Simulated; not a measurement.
# Cl2FH3OZn: two geometries relaxed, part 2 of 3

Are the two ends of the reaction (exchange6) separate minima, and which lies lower? Each is relaxed from a guess. Meant to form: Zn1–F5, H4–O7, H6–Cl2; to break: Zn1–Cl2, H4–F5, H6–O7. The start is a guess near the saddle point, from which both ends are pulled out.

UKS BLYP-D4/def2-SVP. The steps go on from the part before.

### 5 Pulling towards end B

Springs on the bonds that form and break draw the guess towards this end; the thresholds are loose.

Input file input.yaml:

```yaml
crystal:
  periodic: [false, false, false]
  atoms:
    - { symbol: Zn, position_ang: [-0.7306, -1.746, -0.3402] }
    - { symbol: Cl, position_ang: [1.6032, -1.1235, 0.6659] }
    - { symbol: Cl, position_ang: [-1.9482, -2.8907, -1.6075] }
    - { symbol: H, position_ang: [-0.3009, 1.1221, -0.1768] }
    - { symbol: F, position_ang: [-1.1592, 0.3325, -0.4711] }
    - { symbol: H, position_ang: [1.3122, 0.5947, 0.4752] }
    - { symbol: O, position_ang: [0.7298, 1.7052, 0.287] }
    - { symbol: H, position_ang: [0.4935, 2.0058, 1.1674] }
magnetization:
  spin_polarized: true
basis:
  gaussian: { orbitals: def2-SVP }
hamiltonian:
  xc: blyp
  dispersion: d4
relax:
  f_tol: 0.15
  max_steps: 25
  restrain:
    - { distance: [0, 4], at: 1.79, k: 30.0 }
    - { distance: [3, 6], at: 0.97, k: 30.0 }
    - { distance: [5, 1], at: 1.33, k: 30.0 }
    - { distance: [0, 1], at: 3.54, k: 30.0 }
    - { distance: [3, 4], at: 2.18, k: 30.0 }
    - { distance: [5, 6], at: 2.27, k: 30.0 }
output:
  orbitals: {}
```

The run is started by

```bash
$ dft run input.yaml --threads 4 --pin off --max-ram 5120MiB --backend cpu --events-out ev --progress --plain --runs-dir out
```

Standard output:

```text
Warning: RAYON_NUM_THREADS=4 ignored (pool sized by the plan → 4); use --threads N
The last accepted step is kept in <dir> (removed where the run ends without a failure and the disk answers)
Engine: dft, aarch64-unknown-linux-gnu
Functional definition: BLYP
  parameter beta = 0.0042
  parameter a = 0.04918
  parameter b = 0.132
  parameter c = 0.2533
  parameter d = 0.349
  exchange = b88_x(beta = beta)
  correlation = lyp_c(a = a, b = b, c = c, d = d)
1213 factors; their error is unknown
mean field evaluation 1: about -78254.4905 eV, gradient 5.1e1 eV
mean field evaluation 2: about -78162.1514 eV, gradient 1.3e2 eV
mean field evaluation 4: about -78262.7402 eV, gradient 8.6e0 eV
mean field evaluation 8: about -78263.1002 eV, gradient 1.2e-1 eV
mean field evaluation 16: about -78263.0311 eV, gradient 4.4e-4 eV
mean field -78263.03110165 eV, -2876.1133443978 hartree, gradient 4.5e-5 eV, S^2 0.000000; 0 other end points of the search recorded, 0 dependent functions left out
the calculation of the forces begins
reference -78263.03144862 eV, -2876.1133571488 hartree; 42, 42 occupied and 68, 68 virtual orbitals, 1213 factors
relax step   1: F+E_penalty+E_count = -78263.35934536 eV  Δ(F+E_penalty+E_count) = +0.000e0 eV  max|allowed force component| = 2.873e0 eV/Å  E_restraint = 47.92187853 eV  max|allowed force component, restraints' pulls added| = 3.703e1 eV/Å  Δτ_max = 0.0000 Å  (32 SCF iters, accepted)
  distance Zn 0 - F 4 = 2.1263 Å
  distance H 3 - O 6 = 1.2718 Å
  distance H 5 - Cl 1 = 1.7531 Å
  distance Zn 0 - Cl 1 = 2.6166 Å
  distance H 3 - F 4 = 1.2028 Å
  distance H 5 - O 6 = 1.2680 Å
these checks for a lower state are left out or cut short: starts, cluster_reference, orbital_swaps, neighbouring_geometries, increment
1213 factors; their error is unknown
mean field -78262.50927655 eV, -2876.0941676793 hartree, gradient 2.4e-5 eV, S^2 0.000000; 0 other end points of the search recorded, 0 dependent functions left out
the calculation of the forces begins
reference -78262.50963179 eV, -2876.0941807338 hartree; 42, 42 occupied and 68, 68 virtual orbitals, 1213 factors
relax step   2: F+E_penalty+E_count = -78262.82673948 eV  Δ(F+E_penalty+E_count) = +5.326e-1 eV  max|allowed force component| = 3.217e0 eV/Å  E_restraint = 20.58034958 eV  max|allowed force component, restraints' pulls added| = 2.400e1 eV/Å  Δτ_max = 0.1949 Å  (36 SCF iters, accepted)
  distance Zn 0 - F 4 = 1.9566 Å
  distance H 3 - O 6 = 1.1151 Å
  distance H 5 - Cl 1 = 1.5217 Å
  distance Zn 0 - Cl 1 = 2.9620 Å
  distance H 3 - F 4 = 1.4972 Å
  distance H 5 - O 6 = 1.5727 Å
these checks for a lower state are left out or cut short: starts, cluster_reference, orbital_swaps, neighbouring_geometries, increment
1213 factors; their error is unknown
mean field evaluation 32: about -78262.2719 eV, gradient 3.0e-5 eV
mean field -78262.27187108 eV, -2876.0854431889 hartree, gradient 6.6e-5 eV, S^2 0.000000; 0 other end points of the search recorded, 0 dependent functions left out
the calculation of the forces begins
reference -78262.27223372 eV, -2876.0854565157 hartree; 42, 42 occupied and 68, 68 virtual orbitals, 1213 factors
relax step   3: F+E_penalty+E_count = -78262.57112431 eV  Δ(F+E_penalty+E_count) = +2.556e-1 eV  max|allowed force component| = 2.513e0 eV/Å  E_restraint = 5.01459547 eV  max|allowed force component, restraints' pulls added| = 1.065e1 eV/Å  Δτ_max = 0.1949 Å  (33 SCF iters, accepted)
  distance Zn 0 - F 4 = 1.8013 Å
  distance H 3 - O 6 = 0.9400 Å
  distance H 5 - Cl 1 = 1.3301 Å
  distance Zn 0 - Cl 1 = 3.2169 Å
  distance H 3 - F 4 = 1.8506 Å
  distance H 5 - O 6 = 1.9230 Å
these checks for a lower state are left out or cut short: starts, cluster_reference, orbital_swaps, neighbouring_geometries, increment
1213 factors; their error is unknown
mean field -78262.26449203 eV, -2876.0851720140 hartree, gradient 7.2e-5 eV, S^2 0.000000; 0 other end points of the search recorded, 0 dependent functions left out
the calculation of the forces begins
reference -78262.26486470 eV, -2876.0851857093 hartree; 42, 42 occupied and 68, 68 virtual orbitals, 1213 factors
relax step   4: F+E_penalty+E_count = -78262.53105038 eV  Δ(F+E_penalty+E_count) = +4.007e-2 eV  max|allowed force component| = 1.401e0 eV/Å  E_restraint = 0.23849116 eV  max|allowed force component, restraints' pulls added| = 2.083e0 eV/Å  Δτ_max = 0.1945 Å  (32 SCF iters, accepted)
  distance Zn 0 - F 4 = 1.7625 Å
  distance H 3 - O 6 = 0.9537 Å
  distance H 5 - Cl 1 = 1.2861 Å
  distance Zn 0 - Cl 1 = 3.4810 Å
  distance H 3 - F 4 = 2.0997 Å
  distance H 5 - O 6 = 2.2150 Å
these checks for a lower state are left out or cut short: starts, cluster_reference, orbital_swaps, neighbouring_geometries, increment
1213 factors; their error is unknown
mean field -78262.56658910 eV, -2876.0962738766 hartree, gradient 5.7e-5 eV, S^2 0.000000; 0 other end points of the search recorded, 0 dependent functions left out
the calculation of the forces begins
reference -78262.56696755 eV, -2876.0962877842 hartree; 42, 42 occupied and 68, 68 virtual orbitals, 1213 factors
relax step   5: F+E_penalty+E_count = -78262.82013483 eV  Δ(F+E_penalty+E_count) = -2.891e-1 eV  max|allowed force component| = 7.099e-1 eV/Å  E_restraint = 0.02108168 eV  max|allowed force component, restraints' pulls added| = 1.168e0 eV/Å  Δτ_max = 0.1960 Å  (33 SCF iters, accepted)
  distance Zn 0 - F 4 = 1.8049 Å
  distance H 3 - O 6 = 0.9855 Å
  distance H 5 - Cl 1 = 1.3043 Å
  distance Zn 0 - Cl 1 = 3.5443 Å
  distance H 3 - F 4 = 2.1727 Å
  distance H 5 - O 6 = 2.2554 Å
these checks for a lower state are left out or cut short: starts, cluster_reference, orbital_swaps, neighbouring_geometries, increment
1213 factors; their error is unknown
mean field -78262.68445077 eV, -2876.1006052128 hartree, gradient 6.8e-5 eV, S^2 0.000000; 0 other end points of the search recorded, 0 dependent functions left out
the calculation of the forces begins
reference -78262.68482977 eV, -2876.1006191411 hartree; 42, 42 occupied and 68, 68 virtual orbitals, 1213 factors
relax step   6: F+E_penalty+E_count = -78262.93607825 eV  Δ(F+E_penalty+E_count) = -1.159e-1 eV  max|allowed force component| = 9.009e-1 eV/Å  E_restraint = 0.02982853 eV  max|allowed force component, restraints' pulls added| = 1.760e0 eV/Å  Δτ_max = 0.1948 Å  (31 SCF iters, accepted)
  distance Zn 0 - F 4 = 1.8236 Å
  distance H 3 - O 6 = 0.9841 Å
  distance H 5 - Cl 1 = 1.3292 Å
  distance Zn 0 - Cl 1 = 3.5548 Å
  distance H 3 - F 4 = 2.2010 Å
  distance H 5 - O 6 = 2.2704 Å
these checks for a lower state are left out or cut short: starts, cluster_reference, orbital_swaps, neighbouring_geometries, increment
1213 factors; their error is unknown
mean field -78262.79026701 eV, -2876.1044938879 hartree, gradient 1.5e-5 eV, S^2 0.000000; 0 other end points of the search recorded, 0 dependent functions left out
the calculation of the forces begins
reference -78262.79064499 eV, -2876.1045077785 hartree; 42, 42 occupied and 68, 68 virtual orbitals, 1213 factors
relax step   7: F+E_penalty+E_count = -78263.04490106 eV  Δ(F+E_penalty+E_count) = -1.088e-1 eV  max|allowed force component| = 5.179e-1 eV/Å  E_restraint = 0.00262070 eV  max|allowed force component, restraints' pulls added| = 6.624e-1 eV/Å  Δτ_max = 0.1999 Å  (30 SCF iters, accepted)
  distance Zn 0 - F 4 = 1.7949 Å
  distance H 3 - O 6 = 0.9794 Å
  distance H 5 - Cl 1 = 1.3269 Å
  distance Zn 0 - Cl 1 = 3.5415 Å
  distance H 3 - F 4 = 2.1828 Å
  distance H 5 - O 6 = 2.2635 Å
these checks for a lower state are left out or cut short: starts, cluster_reference, orbital_swaps, neighbouring_geometries, increment
1213 factors; their error is unknown
mean field -78262.81320721 eV, -2876.1053369250 hartree, gradient 8.6e-5 eV, S^2 0.000000; 0 other end points of the search recorded, 0 dependent functions left out
the calculation of the forces begins
reference -78262.81358448 eV, -2876.1053507892 hartree; 42, 42 occupied and 68, 68 virtual orbitals, 1213 factors
relax step   8: F+E_penalty+E_count = -78263.07026227 eV  Δ(F+E_penalty+E_count) = -2.536e-2 eV  max|allowed force component| = 3.483e-1 eV/Å  E_restraint = 0.00366916 eV  max|allowed force component, restraints' pulls added| = 2.744e-1 eV/Å  Δτ_max = 0.0622 Å  (28 SCF iters, accepted)
  distance Zn 0 - F 4 = 1.7877 Å
  distance H 3 - O 6 = 0.9774 Å
  distance H 5 - Cl 1 = 1.3233 Å
  distance Zn 0 - Cl 1 = 3.5365 Å
  distance H 3 - F 4 = 2.1764 Å
  distance H 5 - O 6 = 2.2593 Å
these checks for a lower state are left out or cut short: starts, cluster_reference, orbital_swaps, neighbouring_geometries, increment
1213 factors; their error is unknown
mean field evaluation 64: about -78262.8180 eV, gradient 3.3e0 eV
mean field -78262.82476095 eV, -2876.1057615171 hartree, gradient 1.1e-5 eV, S^2 0.000000; 0 other end points of the search recorded, 0 dependent functions left out
the calculation of the forces begins
reference -78262.82513758 eV, -2876.1057753579 hartree; 42, 42 occupied and 68, 68 virtual orbitals, 1213 factors
relax step   9: F+E_penalty+E_count = -78263.08447580 eV  Δ(F+E_penalty+E_count) = -1.421e-2 eV  max|allowed force component| = 3.346e-1 eV/Å  E_restraint = 0.00843966 eV  max|allowed force component, restraints' pulls added| = 1.568e-1 eV/Å  Δτ_max = 0.1495 Å  (30 SCF iters, accepted)
  distance Zn 0 - F 4 = 1.7837 Å
  distance H 3 - O 6 = 0.9777 Å
  distance H 5 - Cl 1 = 1.3234 Å
  distance Zn 0 - Cl 1 = 3.5295 Å
  distance H 3 - F 4 = 2.1703 Å
  distance H 5 - O 6 = 2.2553 Å
these checks for a lower state are left out or cut short: starts, cluster_reference, orbital_swaps, neighbouring_geometries, increment
1213 factors; their error is unknown
mean field -78262.81613964 eV, -2876.1054446897 hartree, gradient 8.8e-6 eV, S^2 0.000000; 0 other end points of the search recorded, 0 dependent functions left out
the calculation of the forces begins
reference -78262.81651482 eV, -2876.1054584774 hartree; 42, 42 occupied and 68, 68 virtual orbitals, 1213 factors
relax step  10: F+E_penalty+E_count = -78263.07656663 eV  Δ(F+E_penalty+E_count) = +7.909e-3 eV  max|allowed force component| = 4.708e-1 eV/Å  E_restraint = 0.00653906 eV  max|allowed force component, restraints' pulls added| = 5.456e-1 eV/Å  Δτ_max = 0.1014 Å  (30 SCF iters, rejected (line search))
  distance Zn 0 - F 4 = 1.7822 Å
  distance H 3 - O 6 = 0.9779 Å
  distance H 5 - Cl 1 = 1.3319 Å
  distance Zn 0 - Cl 1 = 3.5289 Å
  distance H 3 - F 4 = 2.1711 Å
  distance H 5 - O 6 = 2.2597 Å
these checks for a lower state are left out or cut short: starts, cluster_reference, orbital_swaps, neighbouring_geometries, increment
1213 factors; their error is unknown
mean field -78262.82821988 eV, -2876.1058886303 hartree, gradient 7.1e-5 eV, S^2 0.000000; 0 other end points of the search recorded, 0 dependent functions left out
the calculation of the forces begins
reference -78262.82859536 eV, -2876.1059024290 hartree; 42, 42 occupied and 68, 68 virtual orbitals, 1213 factors
relax step  11: F+E_penalty+E_count = -78263.08863107 eV  Δ(F+E_penalty+E_count) = -4.155e-3 eV  max|allowed force component| = 3.375e-1 eV/Å  E_restraint = 0.00799792 eV  max|allowed force component, restraints' pulls added| = 5.048e-2 eV/Å  Δτ_max = 0.0507 Å  (27 SCF iters, accepted)
  distance Zn 0 - F 4 = 1.7830 Å
  distance H 3 - O 6 = 0.9771 Å
  distance H 5 - Cl 1 = 1.3227 Å
  distance Zn 0 - Cl 1 = 3.5298 Å
  distance H 3 - F 4 = 2.1712 Å
  distance H 5 - O 6 = 2.2560 Å
1213 factors; their error is unknown
mean field evaluation 96: about -78262.8282 eV, gradient 1.7e-2 eV
mean field -78262.82821988 eV, -2876.1058886303 hartree, gradient 7.1e-5 eV, S^2 0.000000; 1 other end points of the search recorded, 0 dependent functions left out
the calculation of the forces begins
reference -78262.82859536 eV, -2876.1059024290 hartree; 42, 42 occupied and 68, 68 virtual orbitals, 1213 factors
Total energy: -78263.08900655 eV, -2876.1154723636 hartree
Atom 0 at    -1.425840    -1.481343    -0.755989 Å, force     0.249021     0.215845     0.182884 eV/Å
Atom 1 at     1.812196    -1.287501     0.635760 Å, force    -0.324127     0.242803    -0.148685 eV/Å
Atom 2 at    -1.571790    -3.429182    -1.558814 Å, force     0.009690     0.032485     0.019071 eV/Å
Atom 3 at     0.005450     1.722823    -0.197193 Å, force    -0.337482    -0.252310    -0.078528 eV/Å
Atom 4 at    -1.539322     0.197468    -0.166374 Å, force     0.204882    -0.040116    -0.087959 eV/Å
Atom 5 at     1.591097     0.012749     0.536026 Å, force    -0.100356     0.122786    -0.007542 eV/Å
Atom 6 at     0.756487     2.095795     0.304365 Å, force     0.291075    -0.308264     0.153146 eV/Å
Atom 7 at     0.371523     2.169291     1.202120 Å, force     0.007296    -0.013230    -0.032388 eV/Å
Dipole moment:    -0.315504     0.150722     0.125173 e Å
```

It took 40 s on 4 threads of Arm Neoverse N1, shared host; peak memory 0.21 GiB.

Step by step:

```
step  energy from step 1 (eV)  largest force component (eV/Å)
   1                   0.0000                          2.8733
   2                   0.5326                          3.2168
   3                   0.7882                          2.5134
   4                   0.8283                          1.4007
   5                   0.5392                          0.7099
   6                   0.4233                          0.9009
   7                   0.3144                          0.5179
   8                   0.2891                          0.3483
   9                   0.2749                          0.3346
 10x                   0.2828                          0.4708
  11                   0.2707                          0.3375
```

Step 1 is the start. 1 step was tried and not accepted (10; marked x where the table lists them). Energies and forces in the table leave out the springs, which the log lists apart; the run stops on the force with the springs' pull added.

After: Bond lengths: Zn1–Cl3 2.112 Å, Zn1–F5 1.783 Å, Cl2–H6 1.323 Å, H4–O7 0.977 Å, O7–H8 0.980 Å. Angles: Cl3–Zn1–F5 171.8°, H4–O7–H8 101.4°.

Pairs that crossed the distance rule for bonds on the way: came closer Cl2–H6, H4–O7; moved apart Zn1–Cl2.

(Part 2 of 3 ends here.)
